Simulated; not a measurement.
# CH₃BClFOSi: geometry optimisation

Computed with an electronic-structure code. Level: RKS PBE0-D4/def2-SVP.

## 1. The system as given

SMILES `FC1OB(Cl)[SiH2]1`, 9 atoms, charge 0, spin multiplicity 1.

Atoms are counted from 1 here; the program's logs count them from 0.

Bond lengths: F1–C2 1.366 Å, C2–O3 1.461 Å, C2–Si6 1.964 Å, C2–H7 1.113 Å, O3–B4 1.375 Å, B4–Cl5 1.749 Å, B4–Si6 2.021 Å, Si6–H8 1.502 Å, Si6–H9 1.504 Å. Angles: F1–C2–O3 108.6°, F1–C2–Si6 116.2°, F1–C2–H7 108.6°, O3–C2–Si6 93.6°, O3–C2–H7 107.6°, Si6–C2–H7 120.3°, C2–O3–B4 104.2°, O3–B4–Cl5 121.5°, O3–B4–Si6 93.9°, Cl5–B4–Si6 144.6°, C2–Si6–B4 68.3°, C2–Si6–H8 112.8°, C2–Si6–H9 115.9°, B4–Si6–H8 120.4°, B4–Si6–H9 122.1°, H8–Si6–H9 110.5°.

Coordinates:

```mol
CH3BClFOSi
  3D, bonds by distance, orders not assigned

  9  9  0  0  0  0  0  0  0  0999 V2000
    1.2243   -1.7067   -0.6153 F   0  0
    1.0202   -0.4216   -0.1999 C   0  0
    0.4219    0.3340   -1.2982 O   0  0
   -0.7759    0.7767   -0.7886 B   0  0
   -1.8368    1.8117   -1.7173 Cl  0  0
   -0.5087   -0.1295    0.9984 Si  0  0
    2.0078    0.0397    0.0265 H   0  0
   -1.2437   -1.3984    1.3238 H   0  0
   -0.2206    0.6478    2.2535 H   0  0
  1  2  8  0
  2  3  8  0
  2  6  8  0
  2  7  8  0
  3  4  8  0
  4  5  8  0
  4  6  8  0
  6  8  8  0
  6  9  8  0
M  END
```

## 2. Relaxation

input.yaml reads:

```yaml
crystal:
  periodic: [false, false, false]
  atoms:
    - { symbol: F, position_ang: [1.224304, -1.706677, -0.615304] }
    - { symbol: C, position_ang: [1.020179, -0.421635, -0.199856] }
    - { symbol: O, position_ang: [0.421868, 0.333991, -1.298222] }
    - { symbol: B, position_ang: [-0.775913, 0.776676, -0.788566] }
    - { symbol: Cl, position_ang: [-1.836766, 1.811702, -1.717322] }
    - { symbol: Si, position_ang: [-0.508714, -0.129531, 0.998409] }
    - { symbol: H, position_ang: [2.007795, 0.039737, 0.026524] }
    - { symbol: H, position_ang: [-1.243678, -1.398398, 1.323796] }
    - { symbol: H, position_ang: [-0.220574, 0.647836, 2.253542] }
basis:
  gaussian: { orbitals: def2-SVP }
hamiltonian:
  xc: pbe0
  dispersion: d4
output:
  forces: true
relax:
  f_tol: 0.003
  max_steps: 120
```

Launch:

```bash
dft run input.yaml --threads 1 --pin off --max-ram 2560MiB --backend cpu --events-out ev --progress --plain --runs-dir out
```

What time and memory should one allow on 1 thread of Arm Neoverse V1, shared host?

About 72 s, with a peak of 0.24 GiB.
